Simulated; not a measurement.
**GeCl₂ + H₂: a complex and its separated parts**

The complex below is one end of an elementary step. How strongly is it bound against its free parts?

Computed with an electronic-structure code, Gaussian basis. Level: PBE0-D4/def2-TZVP structures, single points in def2-TZVPP, no counterpoise correction.

Levels: SPW92, PBE-D4, BLYP-D4, r2SCAN-D4, B97M-V, PBE0-D4, B3LYP-D4, r2SCAN0-D4, BHLYP-D4, CAM-B3LYP-D4, wB97X-V, wB97M-V, B2PLYP, PBE-QIDH, RPA on PBE, Hartree-Fock, MP2, CCSD, CCSD(T).

Correlated methods freeze the cores. Filled d shells of the heavier atoms are correlated. B3LYP uses VWN-RPA correlation. B2PLYP carries no dispersion term here.

96 further runs of the same task are left out: 2 that didn't finish, 94 set aside as unsound or not needed.

## Step 1: The system as given

The complex: 5 atoms, charge 0, spin multiplicity 1.

Atoms are counted from 1 here; the program's logs count them from 0.

Bond lengths: Ge1–Cl2 2.183 Å, Ge1–Cl3 2.185 Å, H4–H5 0.748 Å. Angles: Cl2–Ge1–Cl3 100.0°.

Coordinates:

```mol
Cl2GeH2
  3D, bonds by distance, orders not assigned

  5  3  0  0  0  0  0  0  0  0999 V2000
    0.4601   -0.8308    1.0347 Ge  0  0
    2.0776   -0.7485   -0.4288 Cl  0  0
   -1.0541   -1.8871   -0.1332 Cl  0  0
   -1.0295    1.5181   -0.3406 H   0  0
   -0.4541    1.9482   -0.1322 H   0  0
  1  2  8  0
  1  3  8  0
  4  5  8  0
M  END
```

Its parts: GeCl₂ holds atoms 1, 2, 3; H₂ holds atoms 4, 5. Each part counts its atoms afresh in its own runs.

## Step 2: Relaxing GeCl₂ alone

File relax-a/in.yaml:

```yaml
crystal:
  periodic: [false, false, false]
  atoms:
    - {symbol: Ge, position_ang: [0.460116, -0.830786, 1.034724]}
    - {symbol: Cl, position_ang: [2.077637, -0.748505, -0.428781]}
    - {symbol: Cl, position_ang: [-1.054132, -1.887098, -0.133248]}
basis:
  gaussian: {orbitals: def2-TZVP}
hamiltonian: {xc: pbe0, dispersion: d4}
relax: {f_tol: 0.005, max_steps: 200}
```

The run is started by

```
> dft run in.yaml --threads 2 --pin off --events-out ev --progress --plain --max-ram 4352MiB
```

The runs that follow: Relaxing H₂ alone; SPW92/def2-TZVPP; PBE-D4/def2-TZVPP; BLYP-D4/def2-TZVPP; r2SCAN-D4/def2-TZVPP; B97M-V/def2-TZVPP; PBE0-D4/def2-TZVPP; B3LYP-D4/def2-TZVPP; r2SCAN0-D4/def2-TZVPP; BHLYP-D4/def2-TZVPP; CAM-B3LYP-D4/def2-TZVPP; wB97X-V/def2-TZVPP; wB97M-V/def2-TZVPP; B2PLYP/def2-TZVPP; PBE-QIDH/def2-TZVPP; RPA on PBE/def2-TZVPP; CCSD(T)/def2-TZVPP; Vibrations of GeCl₂; Vibrations of H₂.

What does the calculation give? Wanted: complex less parts, CCSD(T)/def2-TZVPP; with zero-point energy; largest T1 diagnostic.

The runs gave:

| quantity | value |
| --- | --- |
| complex less parts, CCSD(T)/def2-TZVPP | -2.58 kJ/mol |
| with zero-point energy | +1.13 kJ/mol |
| largest T1 diagnostic | 0.013 |

What this shows: At CCSD(T) the complex lies 2.58 kJ/mol below its parts. The functionals run from PBE-QIDH, off by 0.00 kJ/mol, to SPW92, off by -5.43 kJ/mol, against CCSD(T). Mean unsigned error by rung: LDA 5.43, GGA 1.10, meta-GGA 0.67, hybrid 1.22, range-separated hybrid 1.26, double hybrid 0.93 kJ/mol. PBE-D4 gives a relative energy 2.10 kJ/mol too low, an error of 81 % of the reference. No counterpoise was applied, and triple zeta lacks some correlation, so the CCSD(T) reference has a basis error of its own, and close matches with it are partly luck.

Timing: 160 of the runs behind this (inputs of 2 to 5 atoms) took 0.1 to 80 s of wall time each (median 2.1 s), on 2 threads of AMD EPYC 7R43. For example: BLYP-D4/def2-TZVPP (7 runs, 2 to 5 atoms), 0.15 to 2 s each; B3LYP-D4/def2-TZVPP (7 runs, 2 to 5 atoms), 0.1 to 3.2 s each; CAM-B3LYP-D4/def2-TZVPP (7 runs, 2 to 5 atoms), 0.15 to 4.3 s each; PBE0-D4/def2-TZVP relaxation (4 runs, 2 to 3 atoms), 0.25 to 8.5 s each; wB97M-V/def2-TZVPP (7 runs, 2 to 5 atoms), 0.2 to 9.5 s each; PBE0-D4/def2-TZVP (2 runs, 5 atoms), 59 to 70 s each. The times give a sense of scale, and aren't a controlled comparison. The hosts were shared with other jobs. The program was a development build.
